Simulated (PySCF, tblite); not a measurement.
**C₄H₈AlF: geometry, infrared bands and NMR shifts**

What infrared bands and NMR shifts should C₄H₈AlF (`CC/[C]([AlH2])=C\F`) show?

The runs use tblite 0.8.0 and PySCF 2.14.0, with density-fitted response routines of our own; the level of theory stands in each step. All values are computed, except where a source is named. Atoms are numbered from 0 throughout.

**1. Starting geometry**

14 atoms, charge 0, multiplicity 1; geometry from: force field or distance geometry start.

Bonds of the start (Å): C0–C1 1.51, C1–C2 1.51, C2–Al3 1.96, C2–C4 1.33, C4–F5 1.37, C0–H6 1.10, C0–H7 1.10, C0–H8 1.11, C1–H9 1.14, C1–H10 1.09, Al3–H11 1.61, Al3–H12 1.58, C4–H13 1.09.

**2. Geometry optimisation with GFN2-xTB**

The job: settings as JSON, then the geometry in Å.

```
{"job": {"kind": "relax", "xc": "GFN2-xTB", "basis": "xTB"}, "charge": 0, "multiplicity": 1}
C     -1.468000    -0.864700    -0.407700
C     -0.885400     0.100900     0.589100
C      0.494000     0.537400     0.157100
Al     1.916600    -0.776100    -0.123100
C      0.743400     1.824900    -0.056700
F     -0.222600     2.778500     0.106500
H     -1.674900    -1.817600     0.095000
H     -0.708700    -1.048300    -1.182400
H     -2.376300    -0.398600    -0.850300
H     -0.739400    -0.471300     1.568100
H     -1.560100     0.925700     0.818200
H      2.423600    -1.547400     1.195200
H      2.312400    -1.343300    -1.545400
H      1.744700     2.099300    -0.385800
```

Started as:

```
> OMP_NUM_THREADS=1 python probes_run.py task.json out
```

One launch serves the whole session: the jobs run in the order shown.

**Question.** This job is followed by: GFN2-xTB harmonic vibrations, gas phase; GIAO PBE0/pcSseg-1 NMR shielding, non-relativistic, gas phase. Predict these results of the whole session: strongest single infrared mode (GFN2-xTB); zero-point energy (GFN2-xTB); ¹³C shifts against TMS (PBE0/pcSseg-1); ¹H shifts against TMS (PBE0/pcSseg-1, means over atoms taken as alike); ²⁷Al shifts against AlH4- (PBE0/pcSseg-1); ¹⁹F shifts against CFCl3 (PBE0/pcSseg-1).

As calculated:

```
                                                              quantity                         value
                             strongest single infrared mode (GFN2-xTB)          802 cm⁻¹, 408 km/mol
                                          zero-point energy (GFN2-xTB)                 63.1 kcal/mol
                                ¹³C shifts against TMS (PBE0/pcSseg-1)  170.8, 142.9, 26.9, 23.1 ppm
¹H shifts against TMS (PBE0/pcSseg-1, means over atoms taken as alike)    7.09, 5.32, 2.46, 1.62 ppm
                             ²⁷Al shifts against AlH4- (PBE0/pcSseg-1)                     200.4 ppm
                              ¹⁹F shifts against CFCl3 (PBE0/pcSseg-1)                     -68.4 ppm
```

What this shows: The optimisation took 178 steps and gained 0.538 eV; among the close pairs (by a distance rule), Al3–H11 changed most, from 1.609 to 1.544 Å. No mode is imaginary among the 36: a minimum at this level. The strongest single mode, at 802 cm⁻¹, moves mainly H11 and H12. Unscaled tight-binding wavenumbers are off by several per cent, some by more. Its intensities can rank the bands wrongly. The most deshielded hydrogen is H13 (hydrogen on an alkene CH), at 7.09 ppm: olefinic region. At PBE0/pcSseg-1: The widest tensor belongs to F5: span 279 ppm, with a paramagnetic part of -234 ppm.

Wall time with 14 atoms in the input: PBE0/pcSseg-1 NMR shielding in PySCF, 30 s, on one thread of Arm Neoverse N1. Time covers all that its run computed. The hosts were shared with other jobs.
